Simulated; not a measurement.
A first try at a geometry optimisation of C₂H₆GeO, SMILES C[CH2][Ge][OH], using the Python package of the program (0.2.0).

`c2h6geo_opt.py`
```python
"""Relax the C2H6GeO molecule."""

import itertools

import dft as az
from ase import Atoms
from ase.data import atomic_numbers, covalent_radii
import numpy as np


def main() -> None:
    atoms = Atoms(["C", "C", "Ge", "O", "H", "H", "H", "H", "H", "H"], positions=[
        [-1.1033, 0.3161, -0.0331],
        [-0.1101, -0.4392, 0.7201],
        [1.1274, -1.2602, -0.5247],
        [2.0667, 0.0194, -1.4596],
        [-1.7113, -0.3123, -0.7513],
        [-1.867, 0.8357, 0.6686],
        [-0.6378, 1.1716, -0.6264],
        [-0.5655, -1.2146, 1.308],
        [0.4496, 0.2534, 1.4528],
        [2.4344, 0.5789, -0.7514],
    ])
    system = az.Crystal.molecule_from_ase(atoms)

    job = system.calculation()
    job = job.basis(gaussian="def2-SVP")
    job = job.functional("r2scan")
    job = job.charge(0.5)
    symbols = [site.symbol for site in system.cartesian_sites]
    start = np.array([site.position_ang for site in system.cartesian_sites], dtype=float)
    def progress(event):
        if event["event"] == "relax_step":
            row = event["data"]
            print(f"step {row['step']:3d}  E = {row['lagrangian_ev']:.6f} eV  largest force component {row['allowed_force_max_ev_ang']:.4f} eV/A")


    report = job.relax(force_tolerance=0.01, max_steps=30).session().plan().execute(on_event=progress).report
    end = np.array(report["positions_ang"])

    print(f"E = {report['free_energy_ev']:.6f} eV = {report['free_energy_ev'] / 27.211386246:.7f} Ha")
    print("converged:", report["converged"], " doubts:", report["published_state_doubts"] or "none")

    # pairs closer than 1.2 times the sum of covalent radii, before or after
    radius = [covalent_radii[atomic_numbers[s]] for s in symbols]
    span = lambda where, i, j: np.linalg.norm(where[i] - where[j])
    bonded = [(i, j) for i, j in itertools.combinations(range(len(symbols)), 2) if min(span(start, i, j), span(end, i, j)) < 1.2 * (radius[i] + radius[j])]
    print("pair        before    after (A)")
    for i, j in bonded:
        print(f"{symbols[i]}{i}-{symbols[j]}{j}".ljust(10), f"{span(start, i, j):8.4f} {span(end, i, j):8.4f}")
    with open("c2h6geo_opt.xyz", "w") as handle:
        handle.write(f"{len(symbols)}\nrelaxed C2H6GeO\n")
        handle.writelines(f"{s:2s} {x:11.6f} {y:11.6f} {z:11.6f}\n" for s, (x, y, z) in zip(symbols, end))


if __name__ == "__main__":
    main()
```

Running `python c2h6geo_opt.py` prints:
```text
Traceback (most recent call last):
  File "c2h6geo_opt.py", line 57, in <module>
    main()
    ~~~~^^
  File "c2h6geo_opt.py", line 38, in main
    report = job.relax(force_tolerance=0.01, max_steps=30).session().plan().execute(on_event=progress).report
             ~~~~~~~~~~~~~~~~~~~~~~~~~~~~~~~~~~~~~~~~~~~~~~~~~~~~~^^
  ...
dft.RefusalError: invalid value for `total_charge`: a molecule in open space takes a whole number
```
(Library frames cut from the traceback.)

Find the fault and give the corrected script.

The fault: a molecule's charge must be whole. The cap on steps that the faulty run carried goes too. The correction:

```diff
--- before
+++ after
@@ -28,3 +28,2 @@
     job = job.functional("r2scan")
-    job = job.charge(0.5)
     symbols = [site.symbol for site in system.cartesian_sites]
@@ -37,3 +36,3 @@
 
-    report = job.relax(force_tolerance=0.01, max_steps=30).session().plan().execute(on_event=progress).report
+    report = job.relax(force_tolerance=0.01).session().plan().execute(on_event=progress).report
     end = np.array(report["positions_ang"])
```

After the fix:

Running `python c2h6geo_opt.py` prints:
```text
step   1  E = -60723.598148 eV  largest force component 2.5345 eV/A
step   2  E = -60724.112283 eV  largest force component 1.5433 eV/A
step   3  E = -60724.183853 eV  largest force component 2.0628 eV/A
step   4  E = -60724.300133 eV  largest force component 0.4831 eV/A
step   5  E = -60724.300422 eV  largest force component 0.4257 eV/A
step   6  E = -60724.327553 eV  largest force component 0.1112 eV/A
step   7  E = -60724.331402 eV  largest force component 0.0740 eV/A
step   8  E = -60724.333170 eV  largest force component 0.1422 eV/A
step   9  E = -60724.333260 eV  largest force component 0.1135 eV/A
step  10  E = -60724.334568 eV  largest force component 0.0487 eV/A
step  11  E = -60724.335775 eV  largest force component 0.0967 eV/A
step  12  E = -60724.336535 eV  largest force component 0.2046 eV/A
step  13  E = -60724.337830 eV  largest force component 0.1283 eV/A
step  14  E = -60724.336442 eV  largest force component 0.3976 eV/A
step  15  E = -60724.339144 eV  largest force component 0.0305 eV/A
step  16  E = -60724.339828 eV  largest force component 0.1835 eV/A
step  17  E = -60724.340387 eV  largest force component 0.1438 eV/A
step  18  E = -60724.341744 eV  largest force component 0.0886 eV/A
step  19  E = -60724.339085 eV  largest force component 0.4931 eV/A
step  20  E = -60724.344142 eV  largest force component 0.0441 eV/A
step  21  E = -60724.346904 eV  largest force component 0.1397 eV/A
step  22  E = -60724.348035 eV  largest force component 0.4243 eV/A
step  23  E = -60724.358659 eV  largest force component 0.2786 eV/A
step  24  E = -60724.373975 eV  largest force component 0.1351 eV/A
step  25  E = -60724.373849 eV  largest force component 0.4034 eV/A
step  26  E = -60724.387159 eV  largest force component 0.1212 eV/A
step  27  E = -60724.394365 eV  largest force component 0.0635 eV/A
step  28  E = -60724.391282 eV  largest force component 0.2559 eV/A
step  29  E = -60724.397429 eV  largest force component 0.0144 eV/A
step  30  E = -60724.398244 eV  largest force component 0.0638 eV/A
step  31  E = -60724.398201 eV  largest force component 0.0512 eV/A
step  32  E = -60724.398604 eV  largest force component 0.0168 eV/A
step  33  E = -60724.398617 eV  largest force component 0.0057 eV/A
E = -60724.398627 eV = -2231.5804891 Ha
converged: True  doubts: none
pair        before    after (A)
C0-C1        1.4575   1.5240
C0-H4        1.1315   1.1044
C0-H5        1.1600   1.1031
C0-H6        1.1404   1.1044
C1-Ge2       1.9378   2.0219
C1-H7        1.0744   1.1083
C1-H8        1.1532   1.1083
Ge2-O3       1.8422   1.7929
O3-H9        0.9746   0.9700
```

It writes `c2h6geo_opt.xyz`:
```text
10
relaxed C2H6GeO
C    -0.817737    0.524891    0.007339
C    -0.026521   -0.500077    0.810984
Ge    1.728884   -1.150542    0.047202
O     1.742423   -0.190917   -1.467209
H    -1.097208    0.137388   -0.988368
H    -1.758212    0.818654    0.503276
H    -0.243128    1.455038   -0.148816
H    -0.627345   -1.412283    0.998591
H     0.211813   -0.117678    1.823568
H     0.970132    0.384326   -1.583568
```

Total energies depend on the basis set; only differences at equal settings carry meaning. The end point is the stationary point reached from this start; no frequency run checks that it is a minimum, and the basis set is modest. It ran for 3.3 min on 1 thread of Arm Neoverse V2 (shared host), peak memory 0.23 GiB.

(Lines on the test bed's own set-up are left out of the output.)
